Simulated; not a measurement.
# SnPbSe2: what a guessed cell relaxes into, part 2 of 2

The task: take a trial cell of SnPbSe2 to zero force and stress.

DFT PBE, scalar-relativistic, plane waves, PAW. The steps go on from the part before.

## 4. Relaxation on the finer mesh

The end of the coarse run is made exact in the group found at a tolerance of 0.06 Å and reduced to its primitive cell.

Input file input.yaml:

```yaml
crystal:
  lattice:
    - [4.1585130826, 0.0, 0.0]
    - [-2.0792565413, 3.6013779715, 0.0]
    - [0.0, 0.0, 7.8459696417]
  atoms:
    - { symbol: Sn, position: [0.0, 0.0, 0.5] }
    - { symbol: Pb, position: [0.0, 0.0, 0.0] }
    - { symbol: Se, position: [0.3333333333, 0.6666666667, 0.7441807291] }
    - { symbol: Se, position: [0.3333333333, 0.6666666667, 0.2558192709] }
basis:
  ecutwfc: 420
kpoints:
  mp_grid: { grid: [12, 12, 6] }
hamiltonian:
  xc: pbe
scf:
  occupations: { method: gaussian, width: 0.1 }
output:
  forces: true
  stress: true
  eigenvalues: true
  write_density: true
  write_potential: true
  elf: true
  volumetric_format: npy
relax:
  adjacent_minimum: "off"
  f_tol: 0.01
  max_steps: 80
  cell: { stress_tol: 0.05 }
```

Run with:

```console
dft run input.yaml --threads 1 --pin off --max-ram 2560MiB --backend cpu --events-out ev --progress --plain --runs-dir out
```

What it wrote:

```text
Warning: RAYON_NUM_THREADS=1 ignored (pool sized by the plan → 1); use --threads N
Engine: dft, aarch64-unknown-linux-gnu
Pseudopotentials: kind: paw
Pseudopotential: Sn, paw, valence charge 14, recommended cutoff 420 eV (normal), Sn.paw
Pseudopotential: Pb, paw, valence charge 14, recommended cutoff 420 eV (normal), Pb.paw
Pseudopotential: Se, paw, valence charge 16, recommended cutoff 420 eV (normal), Se.paw
Functional definition: PBE
  parameter kappa = 0.804
  parameter beta = 0.06672455060314922
  exchange = pbe_x(kappa = kappa, mu = beta*pi^2/3)
  correlation = pbe_c(beta = beta)
Crystal: 4 atoms, lattice volume = 117.504 Å³
Basis set: ecut = 420 eV, 2265 PW (Γ), exchange–correlation on 60×60×108 points (8 copies of the dense FFT grid, shifted against one another)
Bands: 36, of which v1, the nominal top of the filled ones, is band 30 counted from 1 (29 counted from 0)
Symmetry: 12 space group operations
Space group: P-6m2 (ITA 187), of the structure as read, at distance tolerance 4.9e-5 Å
k-points: 76 of 864 (time reversal used)
Non-local potential: Sn, projectors of the file, l = 0: 2, l = 1: 2, l = 2: 2, l = 3: 2
Non-local potential: Pb, projectors of the file, l = 0: 2, l = 1: 2, l = 2: 2, l = 3: 2
Non-local potential: Se, projectors of the file, l = 0: 2, l = 1: 2, l = 2: 3, l = 3: 1
PAW form: soft (Blöchl's): semilocal exchange-correlation on the pseudo side does not see the compensation charge
PAW one-centre angular grid: Sn, 590 points (default); XC on 64 Gauss nodes
PAW one-centre angular grid: Pb, 590 points (default); XC on 64 Gauss nodes
PAW one-centre angular grid: Se, 590 points (default); XC on 64 Gauss nodes
Initial density: superposition of atomic densities (neutral atoms: chi_scale 0, normalization atom), corrected by the library's trained network
Initial wavefunctions: pseudopotential atomic-orbital guess
Functional: x = pbe(κ = 0.804, μ = 0.2195149727645171), c = pbe(β = 0.06672455060314922)
SCF iter   1: F=—  HF=-28870.276978 eV  |F-HF|=—  |Δ(HF+E_count)|=         —  Δρ=1.42e-3  dr2=3.51e-3  ethr=1.77e-3  ⟨swp⟩=7.1  Hψ=11136  notcnv=0
preconditioner: auto → LDOS  [metal: Δε(μ)=0.034 eV  Ē_g=15.239 eV  σ=0.100 eV  W_gap=0.19  n_scr=36 (ndim 8)  ℏωp=21.7 eV  f_vac=0.035  D(μ)=1.12/eV (n_scr^D=2)  β→1.0]
SCF iter   2: F=—  HF=-28870.277295 eV  |F-HF|=—  |Δ(HF+E_count)|=   3.16e-4  Δρ=7.61e-4  dr2=2.22e-3  ethr=5.85e-6  ⟨swp⟩=2.0  Hψ=5638  notcnv=0  defer=2
SCF iter   3: F=—  HF=-28870.276744 eV  |F-HF|=—  |Δ(HF+E_count)|=   5.50e-4  Δρ=1.85e-4  dr2=6.90e-5  ethr=3.70e-6  ⟨swp⟩=3.0  Hψ=4741  notcnv=0  defer=2
SCF iter   4: F=—  HF=-28870.276764 eV  |F-HF|=—  |Δ(HF+E_count)|=   1.96e-5  Δρ=6.05e-5  dr2=5.01e-6  ethr=1.15e-7  ⟨swp⟩=2.0  Hψ=3553  notcnv=0  defer=2
SCF iter   5: F=—  HF=-28870.276765 eV  |F-HF|=—  |Δ(HF+E_count)|=   8.42e-7  Δρ=1.24e-5  dr2=2.43e-7  ethr=8.34e-9  ⟨swp⟩=2.2  Hψ=4867  notcnv=0  defer=2
SCF iter   6: F=-28870.276765 eV  HF=-28870.276765 eV  |F-HF|=1.53e-8  |Δ(HF+E_count)|=   5.37e-7  Δρ=3.78e-6  dr2=3.29e-8  ethr=1.67e-10  ⟨swp⟩=12.7  Hψ=22063  notcnv=0
SCF 1 converged in 6 iterations: F = -28870.276765 eV  dr2 = 3.29e-8
relax step   1: F+E_penalty+E_count = -28870.27676545 eV  Δ(F+E_penalty+E_count) = +0.000e0 eV  max|allowed force component| = 2.073e-2 eV/Å  Δτ_max = 0.0000 Å  P = -0.233 GPa  Ω = 117.504 Å³  (6 SCF iters, dr2 threshold 1.00e-7 eV, accepted)
Crystal: 4 atoms, lattice volume = 116.696 Å³
Basis set: ecut = 420 eV, 2229 PW (Γ), exchange–correlation on 60×60×108 points (8 copies of the dense FFT grid, shifted against one another)
Initial density: handed on by an earlier stage of this run
Initial wavefunctions: those handed on with the density
iter 1 solved again at ethr=8.00e-7 eV; its pass at ethr=3.10e-3 eV (dr2=4.80e-4 eV) is discarded
SCF iter   1: F=—  HF=-28870.277519 eV  |F-HF|=—  |Δ(HF+E_count)|=         —  Δρ=3.11e-4  dr2=3.27e-4  ethr=8.00e-7  ⟨swp⟩=2.9  Hψ=13061  notcnv=0
preconditioner: auto → LDOS  [metal: Δε(μ)=0.035 eV  Ē_g=15.265 eV  σ=0.100 eV  W_gap=0.19  n_scr=36 (ndim 8)  ℏωp=21.7 eV  f_vac=0.039  D(μ)=1.10/eV (n_scr^D=2)  β→1.0]
SCF iter   2: F=—  HF=-28870.277456 eV  |F-HF|=—  |Δ(HF+E_count)|=   6.30e-5  Δρ=1.48e-4  dr2=6.77e-5  ethr=5.45e-7  ⟨swp⟩=2.0  Hψ=3325  notcnv=0
SCF iter   3: F=—  HF=-28870.277418 eV  |F-HF|=—  |Δ(HF+E_count)|=   3.72e-5  Δρ=3.24e-5  dr2=3.37e-6  ethr=1.13e-7  ⟨swp⟩=2.0  Hψ=3305  notcnv=0
SCF iter   4: F=—  HF=-28870.277417 eV  |F-HF|=—  |Δ(HF+E_count)|=   9.17e-7  Δρ=8.48e-6  dr2=1.89e-7  ethr=3.14e-10  ⟨swp⟩=8.3  Hψ=21102  notcnv=0
SCF iter   5: F=-28870.277417 eV  HF=-28870.277417 eV  |F-HF|=2.18e-8  |Δ(HF+E_count)|=   5.92e-8  Δρ=3.36e-6  dr2=3.06e-8  ethr=3.14e-10  ⟨swp⟩=8.4  Hψ=19395  notcnv=0
SCF 2 converged in 5 iterations: F = -28870.277417 eV  dr2 = 3.06e-8
relax step   2: F+E_penalty+E_count = -28870.27741741 eV  Δ(F+E_penalty+E_count) = -6.520e-4 eV  max|allowed force component| = 4.194e-3 eV/Å  Δτ_max = 0.0049 Å  P = +0.046 GPa  Ω = 116.696 Å³  energy of the carried Pulay correction = +9.192e-5 eV  (5 SCF iters, dr2 threshold 1.88e-7 eV, accepted)
Crystal: 4 atoms, lattice volume = 116.780 Å³
Basis set: ecut = 420 eV, 2253 PW (Γ), exchange–correlation on 60×60×108 points (8 copies of the dense FFT grid, shifted against one another)
iter 1 solved again at ethr=1.16e-8 eV; its pass at ethr=3.10e-3 eV (dr2=6.97e-6 eV) is discarded
SCF iter   1: F=—  HF=-28870.277471 eV  |F-HF|=—  |Δ(HF+E_count)|=         —  Δρ=4.49e-5  dr2=4.77e-6  ethr=1.16e-8  ⟨swp⟩=3.0  Hψ=13703  notcnv=0
preconditioner: auto → LDOS  [metal: Δε(μ)=0.029 eV  Ē_g=15.259 eV  σ=0.100 eV  W_gap=0.16  n_scr=36 (ndim 8)  ℏωp=21.7 eV  f_vac=0.039  D(μ)=1.11/eV (n_scr^D=2)  β→1.0]
SCF iter   2: F=—  HF=-28870.277448 eV  |F-HF|=—  |Δ(HF+E_count)|=   2.31e-5  Δρ=1.88e-5  dr2=7.92e-7  ethr=7.95e-9  ⟨swp⟩=2.0  Hψ=3498  notcnv=0
SCF iter   3: F=—  HF=-28870.277448 eV  |F-HF|=—  |Δ(HF+E_count)|=   1.63e-7  Δρ=3.81e-6  dr2=6.11e-8  ethr=1.32e-9  ⟨swp⟩=2.0  Hψ=3492  notcnv=0
SCF iter   4: F=-28870.277448 eV  HF=-28870.277448 eV  |F-HF|=4.26e-9  |Δ(HF+E_count)|=   9.80e-9  Δρ=1.20e-6  dr2=5.28e-9  ethr=4.34e-11  ⟨swp⟩=8.9  Hψ=16746  notcnv=0
SCF 3 converged in 4 iterations: F = -28870.277448 eV  dr2 = 5.28e-9
relax step   3: F+E_penalty+E_count = -28870.27744766 eV  Δ(F+E_penalty+E_count) = -3.025e-5 eV  max|allowed force component| = 5.604e-4 eV/Å  Δτ_max = 0.0006 Å  P = -0.001 GPa  Ω = 116.780 Å³  energy of the carried Pulay correction = +8.224e-5 eV  (4 SCF iters, dr2 threshold 2.60e-8 eV, accepted)
Initial wavefunctions: pseudopotential atomic-orbital guess (no wavefunctions were taken with the density)
iter 1 solved again at ethr=1.08e-7 eV; its pass at ethr=3.10e-3 eV (dr2=6.46e-5 eV) is discarded
SCF iter   1: F=—  HF=-28870.277382 eV  |F-HF|=—  |Δ(HF+E_count)|=         —  Δρ=6.50e-6  dr2=1.42e-8  ethr=1.08e-7  ⟨swp⟩=3.1  Hψ=18919  notcnv=0
eigensolver tolerance schedule: the retry pair's looser diagonalisation over-reported the residual by 4551.52 of it (diagonalisation noise at 0.19 of the residual, at the tolerance the schedule requests for it); recorded, not acted on — ethr = c·dr2/N_el stays at c = 1.0e-1
preconditioner: auto → LDOS  [metal: Δε(μ)=0.030 eV  Ē_g=15.259 eV  σ=0.100 eV  W_gap=0.16  n_scr=36 (ndim 8)  ℏωp=21.7 eV  f_vac=0.040  D(μ)=1.11/eV (n_scr^D=2)  β→1.0]
SCF iter   2: F=—  HF=-28870.277364 eV  |F-HF|=—  |Δ(HF+E_count)|=   1.82e-5  Δρ=2.45e-6  dr2=1.02e-8  ethr=2.36e-11  ⟨swp⟩=2.8  Hψ=5271  notcnv=0
SCF iter   3: F=—  HF=-28870.277364 eV  |F-HF|=—  |Δ(HF+E_count)|=   4.46e-9  Δρ=5.04e-7  dr2=4.92e-10  ethr=1.70e-11  ⟨swp⟩=2.0  Hψ=5018  notcnv=0
SCF iter   4: F=-28870.277364 eV  HF=-28870.277364 eV  |F-HF|=1.46e-11  |Δ(HF+E_count)|=  1.09e-11  Δρ=1.44e-7  dr2=2.65e-11  ethr=1.00e-12  ⟨swp⟩=5.7  Hψ=14565  notcnv=0
SCF 4 converged in 4 iterations: F = -28870.277364 eV  dr2 = 2.65e-11
relax step   4: F+E_penalty+E_count = -28870.27736411 eV  Δ(F+E_penalty+E_count) = +8.355e-5 eV  max|allowed force component| = 5.662e-4 eV/Å  Δτ_max = 0.0000 Å  P = -0.001 GPa  Ω = 116.780 Å³  stress off target by 3.18e-3 GPa  SCF on the basis re-selected at this cell (its energy is not comparable with the rows above)  (4 SCF iters)
basis re-selected at this cell: Δ(F+E_penalty+E_count) = +8.355e-5 eV, ΔP = -0.000 GPa vs the last step (what re-selecting the basis moved, of the pressure what is left beyond the Pulay correction that the steps carried, after the strain that the cell walked since its last selection, with what the two solves' SCF thresholds leave and, on support functions, any second-order correction that the steps lacked; it is no measure of the basis error at this ecutwfc). This SCF's stress stands 3.18e-3 GPa from its target on what of the cell is left free (relax.cell.stress_tol is 5.00e-2 GPa) and its largest allowed force component is 5.66e-4 eV/Å (relax.f_tol is 1.00e-2 eV/Å): within both
SCF converged after 4 iterations
Free energy (F): -28870.277364 eV
Harris-Foulkes:  -28870.277364 eV  (|F-HF|=1.46e-11)
Internal energy: -28870.271834 eV  (E = F + TS)
E sigma→0 (E₀):  -28870.274599 eV
Entropy (-TS):   -0.005530 eV (-1.382 meV/atom)
Fermi energy:    8.369847 eV
--- Per-component energies (eV) ---
  E_band       = -932.148395
  E_kinetic    = 707.526555
  E_local      = -7037.423779  (includes V_loc(G=0)·N_el)
  E_nonlocal   = -874.595259
  E_hartree    = 3469.858726
  E_xc         = -812.353865
  E_vxc        = -424.910054  (∫ρ·V_xc dr)
  E_paw        = -18358.583955  (= ΣΔE_a)
  E_vpaw       = -242.462128  (= ΣTr[D̂ρ^β])
  E_aug_tail   = -0.001111  (compensation charges beyond the density's cutoff)
  E_ewald      = -5964.699146
  E_smearing   = -0.005530  (= −TS)
  E_closure    = -0.000000  (closes the sum)
  Σ components = -28870.277364   (vs F -28870.277364, Δ=0.00e0)
--- Forces (eV/Å), atoms counted from 1 ---
  atom   1  Sn     0.00000000     0.00000000     0.00000000
  atom   2  Pb     0.00000000     0.00000000     0.00000000
  atom   3  Se     0.00000000    -0.00000000     0.00056622
  atom   4  Se     0.00000000    -0.00000000    -0.00056622
  max |Σ_I F_I| component: 2.31e-17 eV/Å
--- Stress (GPa, compression-positive) ---
       -0.003180       0.000000       0.000000
        0.000000      -0.003180       0.000000
        0.000000       0.000000       0.002024
  P = ⅓ Tr σ = -0.0014 GPa (-0.014 kbar)
--- Band table (eV; the first three rows and the last of 76) ---
  k-point 0: bands = ["-38.8288", "-38.8284", "-38.8276", "-38.8276", "-38.8275", "-38.8275", "-38.8207", "-38.8207", "-38.8207", "-38.8207", "-13.1364", "-13.1364", "-13.1153", "-13.1060", "-13.1060", "-8.6069", "-8.6069", "-8.5720", "-8.5460", "-8.5460", "-4.9850", "-4.1388", "-0.3539", "2.4388", "6.1065", "6.8127", "6.8127", "7.5036", "7.5036", "8.8076", "9.0888", "11.3699", "11.3699", "11.7026", "11.7026", "13.0899"]
  k-point 1: bands = ["-38.8288", "-38.8284", "-38.8276", "-38.8276", "-38.8275", "-38.8275", "-38.8207", "-38.8207", "-38.8207", "-38.8207", "-13.1364", "-13.1364", "-13.1152", "-13.1060", "-13.1060", "-8.6069", "-8.6069", "-8.5720", "-8.5460", "-8.5460", "-4.9418", "-4.2162", "-0.2112", "2.2587", "6.2351", "6.8503", "6.8503", "7.4497", "7.4497", "8.1948", "9.8037", "11.3844", "11.3844", "11.7251", "11.7251", "13.1161"]
  k-point 2: bands = ["-38.8287", "-38.8285", "-38.8276", "-38.8276", "-38.8276", "-38.8276", "-38.8207", "-38.8207", "-38.8207", "-38.8207", "-13.1364", "-13.1364", "-13.1152", "-13.1060", "-13.1060", "-8.6069", "-8.6069", "-8.5719", "-8.5460", "-8.5460", "-4.8173", "-4.4053", "0.1335", "1.8469", "6.5622", "6.9547", "6.9547", "7.3135", "7.3135", "7.5632", "10.7243", "11.4147", "11.4147", "11.7657", "11.7657", "12.6659"]
  k-point 75: bands = ["-38.8286", "-38.8285", "-38.8276", "-38.8276", "-38.8276", "-38.8276", "-38.8207", "-38.8207", "-38.8206", "-38.8206", "-13.1303", "-13.1255", "-13.1174", "-13.1121", "-13.1045", "-8.5955", "-8.5952", "-8.5762", "-8.5665", "-8.5391", "-3.7805", "-3.7385", "0.2704", "1.4736", "4.7470", "4.8648", "5.2498", "5.4297", "6.1077", "6.7248", "9.7321", "9.9525", "12.2750", "12.3321", "12.3735", "12.3823"]
--- Relaxed structure (3 steps of the walk, 3 accepted, 1 SCFs on fresh bases) ---
  F+E_penalty+E_count = -28870.27736411 eV   max|allowed force component| = 5.662e-4 eV/Å   (the final SCF, on the basis selected at the relaxed cell)
  cell:  # Å, volume = 116.7804 Å³
    - [4.147957287619067, 0.0, 0.0]
    - [-2.0739786438095336, 3.5922363848909074, 0.0]
    - [0.0, 0.0, 7.837378795537498]
  atoms:
    - { symbol: Sn, position: [0.0, -2.7755575615628914e-17, 0.5] }
    - { symbol: Pb, position: [0.0, -2.7755575615628914e-17, 0.0] }
    - { symbol: Se, position: [0.3333333333333333, 0.6666666666666666, 0.743636329492569] }
    - { symbol: Se, position: [0.3333333333333333, 0.6666666666666666, 0.2563636705074311] }
```

Run time: 4.2 min. Hardware: 1 thread of Arm Neoverse N1, shared host; peak memory 0.54 GiB.

The steps of the relaxation:

```
step  energy from step 1 (eV/cell)  largest force component (eV/Å)  pressure (GPa)  volume (Å³)
   1                        0.0000                          0.0207           -0.23       117.50
   2                       -0.0007                          0.0042            0.05       116.70
   3                       -0.0007                          0.0006            0.00       116.78
   4                       -0.0006                          0.0006            0.00       116.78
```

Step 1 is the start. Step 4 repeats the geometry before it on a plane-wave basis chosen anew for that cell, so its energy need not be comparable with the rows above.

|  | before | after | change |
| --- | --- | --- | --- |
| a (Å) | 4.159 | 4.148 | -0.3 % |
| b (Å) | 4.159 | 4.148 | -0.3 % |
| c (Å) | 7.846 | 7.837 | -0.1 % |
| volume (Å³/atom) | 29.38 | 29.20 | -0.6 % |
| shortest distance (Å) | 3.072 | 3.063 | -0.3 % |
| space group (0.01 Å) | P-6m2 | P-6m2 | same |

The run keeps the 12 symmetry operations of the start, so it could not have lowered the symmetry.

Density in a lattice plane of the grid's cell (edges 4.15 and 7.84 Å, at 1.000 of the third edge), which holds Sn and Pb.

Ten even steps from '0' (0.05 e/Å³) to '9' (16.47 e/Å³):
```
320000000002
000000000000
000000000000
000000000000
000000000000
000000000000
000000000000
000000000000
420000000002
951000000015
420000000002
000000000000
000000000000
000000000000
000000000000
000000000000
000000000000
000000000000
320000000002
641000000014
```
Columns run along the first of these edges and rows up along the second, over one cell in 12 and 20 even steps from the bottom left corner. Atoms in the plane (fractional): Sn at (1.00, 0.50), Pb at (1.00, 0.00).

ELF in the same plane.

Ten even steps from ' ' (0.00) to '@' (0.72):
```
  ::++++--......--++++::
++++++--::::--::::--++++
====--::--**##**--::--==
......--**@@@@@@**--....
    ..==%%@@@@@@%%==..  
....::--##@@@@@@##--::..
====----==##%%##==----==
========----==----======
  ..====--......--====..
    --====..  ..====--  
  ..====--......--====..
========----==----======
====----==##%%##==----==
....::--##@@@@@@##--::..
    ..==%%@@@@@@%%==..  
......--**@@@@@@**--....
====--::--**##**--::--==
++++++--::::--::::--++++
  ::++++--......--++++::
    ==++--..  ..--++==  
```
Columns run along the first of these edges and rows up along the second, over one cell in 12 and 20 even steps from the bottom left corner. Atoms in the plane (fractional): Sn at (1.00, 0.50), Pb at (1.00, 0.00).

Both are smooth fields of the valence electrons: close to the nuclei they are not physical.

Outside the cores ELF peaks at 0.80 in the shell around Se, 0.9 Å from Se.

## 5. Changing settings: xc rpbe, ecutwfc left out

Input file input.yaml:

```yaml
crystal:
  lattice:
    - [4.1479572876, 0.0, 0.0]
    - [-2.0739786438, 3.5922363849, 0.0]
    - [0.0, 0.0, 7.8373787955]
  atoms:
    - { symbol: Sn, position: [0.0, 0.0, 0.5] }
    - { symbol: Pb, position: [0.0, 0.0, 0.0] }
    - { symbol: Se, position: [0.3333333333, 0.6666666667, 0.7436363295] }
    - { symbol: Se, position: [0.3333333333, 0.6666666667, 0.2563636705] }
kpoints:
  mp_grid: { grid: [12, 12, 6] }
hamiltonian:
  xc: rpbe
scf:
  occupations: { method: gaussian, width: 0.1 }
output:
  forces: true
  eigenvalues: true
  stress: true
```

Run with:

```console
dft run input.yaml --threads 1 --pin off --max-ram 2560MiB --backend cpu --events-out ev --progress --plain --runs-dir out
```

What it wrote, shortened:

```text
Warning: RAYON_NUM_THREADS=1 ignored (pool sized by the plan → 1); use --threads N
[...]
[... 4 set-up lines as earlier in the session ...]
Functional definition: RPBE
[...]
Crystal: 4 atoms, lattice volume = 116.780 Å³
[...]
--- Forces (eV/Å), atoms counted from 1 ---
  atom   1  Sn     0.00000000    -0.00000000     0.00000000
  atom   2  Pb     0.00000000    -0.00000000     0.00000000
  atom   3  Se    -0.00000000     0.00000000    -0.00329865
  atom   4  Se    -0.00000000     0.00000000     0.00329865
[...]
--- Stress (GPa, compression-positive) ---
        1.631132      -0.000000      -0.000000
       -0.000000       1.631132       0.000000
       -0.000000       0.000000       1.757137
  P = ⅓ Tr σ = 1.6731 GPa (16.731 kbar)
--- Band table (eV; the first three rows and the last of 76) ---
[...]
```

Wall time 53 s (1 thread of Arm Neoverse N1, shared host); peak memory 0.51 GiB.

```
    run     ending   energy change  pressure (GPa)  gap (eV)  force (eV/Å)  cycles     time
 step 4  converged               -             0.0      0.00          0.00       -  4.2 min
variant  converged  not comparable             1.7      0.00          0.00       7     53 s
```

A change of functional puts the total energy on another scale; the pressure goes from 0.0 to 1.7 GPa. At this fixed cell a higher pressure means that this functional prefers a larger volume than the reference.

## 6. Outcome

What follows sums up all 2 parts. Changes of volume or cell count from the first structure of part 1.

```
                              quantity                                                                       value
symmetry at the end (tolerance 0.05 Å)                                                 space group P-6m2 (No. 187)
                     conventional cell  a = 4.148 Å, b = 4.148 Å, c = 7.837 Å, α = 90.00°, β = 90.00°, γ = 120.00°
                                volume                                                               29.20 Å³/atom
     energy over the elements, grey Sn                                                               -0.37 eV/atom
                       gap on the mesh                                                                none (metal)
```

The space group P-6m2 (No. 187) is kept, and the volume per atom grows by 87.5 % from the first guess. It lies below the elements, which doesn't yet make it stable: competing phases were not computed in this session. No finished test with a distortion of lower symmetry is shown, so the end may be a saddle point. The runs treat Pb without spin-orbit coupling.
